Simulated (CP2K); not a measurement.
**AlGeNH4O (SMILES [NH2][GeH]1[O][AlH]1): PM6**

What is the vertical ionisation energy of AlGeNH4O at PM6? 

Program for the calculation: CP2K 2026.2.

2 further runs of the same task are left out: 1 that didn't finish, 1 set aside as unsound or not needed.

## (1) The structure to begin with

AlGeNH4O: 8 atoms, total charge 0, spin state singlet. As SMILES, `[NH2][GeH]1[O][AlH]1`. Geometry: relaxed at PBE0-D4/def2-TZVP. This is one conformer, not always the lowest.

Bond lengths: N1–Ge2 1.822 Å, Ge2–O3 1.896 Å, Ge2–Al4 2.331 Å, O3–Al4 1.699 Å, N1–H5 1.009 Å, N1–H6 1.008 Å, Ge2–H7 1.543 Å, Al4–H8 1.577 Å. Some angles: N1–Ge2–O3 114.7°, N1–Ge2–Al4 126.9°, O3–Ge2–Al4 46.0°, Ge2–O3–Al4 80.7°, Ge2–Al4–O3 53.4°, N1–Ge2–H7 103.9°, O3–Ge2–H7 108.8°, Al4–Ge2–H7 128.4°, Ge2–N1–H5 116.8°, Ge2–N1–H6 117.5°.

## (2) The energy at PM6

Input file mol.inp:

```
&global
    project_name mol
    run_type ENERGY
    print_level MEDIUM
&end global

&force_eval
    method QUICKSTEP
    &dft
        charge 0
        multiplicity 1
        &qs
            method PM6
            eps_default 1.0E-10
            &se
                &coulomb
                    cutoff [angstrom] 50
                    rc_range [angstrom] 0
                &end coulomb
                &exchange
                    cutoff [angstrom] 50
                    rc_range [angstrom] 0
                &end exchange
            &end se
        &end qs
        &poisson
            periodic NONE
            poisson_solver ANALYTIC
        &end poisson
        &scf
            scf_guess ATOMIC
            eps_scf 1.0E-06
            max_scf 80
            added_mos 4
            &diagonalization
                algorithm STANDARD
            &end diagonalization
            &mixing
                method DIRECT_P_MIXING
                alpha 0.4
            &end mixing
        &end scf
        # extra output
        &print
            &moments
                periodic F
                reference COM
                max_moment 1
            &end moments
            &mo ON
                energies T
                occupation_numbers T
                ndigits 6
                &each
                    qs_scf 0
                &end each
                add_last NUMERIC
            &end mo
            &hirshfeld OFF
            &end hirshfeld
        &end print
    &end dft
    # structure
    &subsys
        # box in angstrom
        &cell
            abc [angstrom] 10.9 13.5 11.2
            periodic NONE
        &end cell
        &coord
            N     -1.000700     1.330400     0.514400
            Ge     0.239100     0.000100     0.626900
            O      1.177500    -0.346000    -0.983500
            Al     0.431500    -1.856900    -0.769100
            H     -0.662600     2.276400     0.611900
            H     -1.682100     1.271200    -0.226100
            H      1.237900     0.511900     1.685400
            H      0.351700    -3.244100    -1.515600
        &end coord
        &topology
            &center_coordinates
            &end center_coordinates
        &end topology
    &end subsys
&end force_eval
```

On the command line:

```sh
OMP_NUM_THREADS=1 cp2k.psmp mol.inp > mol.out
```

Output:

```text
CP2K| version string:                                       CP2K version 2026.2
[...]
 GLOBAL| Method name                                                        CP2K
[...]
 GLOBAL| Run type                                                         ENERGY
[...]
                             - Atoms:                                          8
[...]
                             - Spherical basis functions:                     25
[...]
 Number of electrons:                                                         22
[...]
     1 P_Mix/Diag. 0.40E+00    0.0     0.77141914       -19.1797779123 -1.92E+01
[...]
    17 DIIS/Diag.  0.14E-06    0.0     0.00000062       -24.2672949457 -2.80E-12
  *** SCF run converged in    17 steps ***
  Core-core repulsion energy [eV]:                           1036.83233162157967
  Core Hamiltonian energy [eV]:                             -1089.44994945101303
  Two-electron integral energy [eV]:                        -1215.45812019462687
  Electronic energy [eV]:                                   -1697.17900954832635
  Total energy [eV]:                                         -660.34667792674668
  Atomic reference energy [eV]:                               655.64950928568089
  Heat of formation [kcal/mol]:                              -108.31929070391244
[...]
 SE_DIPOLE| Moment [Debye]          0.81253992       2.36858954      -0.06728298
 SE_DIPOLE| Derivative [a.u.]       0.00000000       0.00000000       0.00000000
 ENERGY| Total FORCE_EVAL ( QS ) energy [hartree]            -24.267294945664556
[...]
```

It took 1.8 s on 1 thread of Intel Xeon at 2.70GHz, shared host; peak memory 0.19 GiB.

## (3) The doublet cation, same level

Input file molecule.inp:

```
&GLOBAL
  PROJECT molecule
  RUN_TYPE ENERGY
  PRINT_LEVEL MEDIUM
&END GLOBAL

&FORCE_EVAL
  METHOD Quickstep
  &DFT
    CHARGE 1
    MULTIPLICITY 2
    LSD T
    &QS
      METHOD PM6
      EPS_DEFAULT 1.0E-10
      &SE
        &COULOMB
          CUTOFF [angstrom] 50
          RC_RANGE [angstrom] 0
        &END COULOMB
        &EXCHANGE
          CUTOFF [angstrom] 50
          RC_RANGE [angstrom] 0
        &END EXCHANGE
      &END SE
    &END QS
    &POISSON
      PERIODIC NONE
      POISSON_SOLVER ANALYTIC
    &END POISSON
    &SCF
      SCF_GUESS ATOMIC
      EPS_SCF 1.0E-06
      MAX_SCF 80
      ADDED_MOS 4
      &DIAGONALIZATION
        ALGORITHM STANDARD
      &END DIAGONALIZATION
      &MIXING
        METHOD DIRECT_P_MIXING
        ALPHA 0.4
      &END MIXING
    &END SCF
    &PRINT
      &MOMENTS
        PERIODIC F
        REFERENCE COM
        MAX_MOMENT 1
      &END MOMENTS
      &MO ON
        ENERGIES T
        OCCUPATION_NUMBERS T
        NDIGITS 6
        &EACH
          QS_SCF 0
        &END EACH
        ADD_LAST NUMERIC
      &END MO
      &HIRSHFELD OFF
      &END HIRSHFELD
    &END PRINT
  &END DFT
  &SUBSYS
    ! box in angstrom
    &CELL
      ABC [angstrom] 10.9 13.5 11.2
      PERIODIC NONE
    &END CELL
    &COORD
      N     -1.000700     1.330400     0.514400
      Ge     0.239100     0.000100     0.626900
      O      1.177500    -0.346000    -0.983500
      Al     0.431500    -1.856900    -0.769100
      H     -0.662600     2.276400     0.611900
      H     -1.682100     1.271200    -0.226100
      H      1.237900     0.511900     1.685400
      H      0.351700    -3.244100    -1.515600
    &END COORD
    &TOPOLOGY
      &CENTER_COORDINATES
      &END CENTER_COORDINATES
    &END TOPOLOGY
  &END SUBSYS
&END FORCE_EVAL
```

On the command line:

```sh
OMP_NUM_THREADS=1 cp2k.psmp molecule.inp > molecule.out
```

Output:

```text
CP2K| version string:                                       CP2K version 2026.2
[...]
 GLOBAL| Method name                                                        CP2K
[...]
 GLOBAL| Run type                                                         ENERGY
[...]
                             - Atoms:                                          8
[...]
                             - Spherical basis functions:                     25
[...]
 Number of electrons:                                                         11
[...]
     1 P_Mix/Diag. 0.40E+00    0.0     0.38539594       -19.6396522064 -1.96E+01
[...]
    23 DIIS/Diag.  0.22E-06    0.0     0.00000076       -23.9815584118 -2.33E-12
  *** SCF run converged in    23 steps ***
  Core-core repulsion energy [eV]:                           1036.83233162157967
  Core Hamiltonian energy [eV]:                             -1057.45276011817123
  Two-electron integral energy [eV]:                        -1263.90192585023692
  Electronic energy [eV]:                                   -1689.40372304328957
  Total energy [eV]:                                         -652.57139142170990
  Atomic reference energy [eV]:                               655.64950928568089
  Heat of formation [kcal/mol]:                                70.98308985830126
[...]
 SE_DIPOLE| Moment [Debye]          1.05488162       3.33894372       0.20297316
 SE_DIPOLE| Derivative [a.u.]       0.00000000       0.00000000       0.00000000
 ENERGY| Total FORCE_EVAL ( QS ) energy [hartree]            -23.981558411792413
[...]
```

Run time: 1.9 s. Hardware: 1 thread of Intel Xeon at 2.70GHz, shared host; peak memory 0.19 GiB.

## (4) What came out

At PM6:

```
                                          quantity            value
                    singlet AlGeNH4O: total energy     -24.26729 Eh
                   singlet AlGeNH4O: dipole moment           2.50 D
                     singlet AlGeNH4O: HOMO energy         -8.09 eV
                     singlet AlGeNH4O: LUMO energy          0.23 eV
                   singlet AlGeNH4O: HOMO–LUMO gap          8.32 eV
               singlet AlGeNH4O: heat of formation  -108.3 kcal/mol
                      doublet cation: total energy     -23.98156 Eh
doublet cation: HOMO energy (highest over α and β)        -14.28 eV
 doublet cation: LUMO energy (lowest over α and β)         -7.51 eV
                 doublet cation: heat of formation    71.0 kcal/mol
vertical ionisation energy (to the doublet cation)         7.775 eV
```

**Reading.** Removing an electron at fixed nuclei costs 7.78 eV (179 kcal/mol).
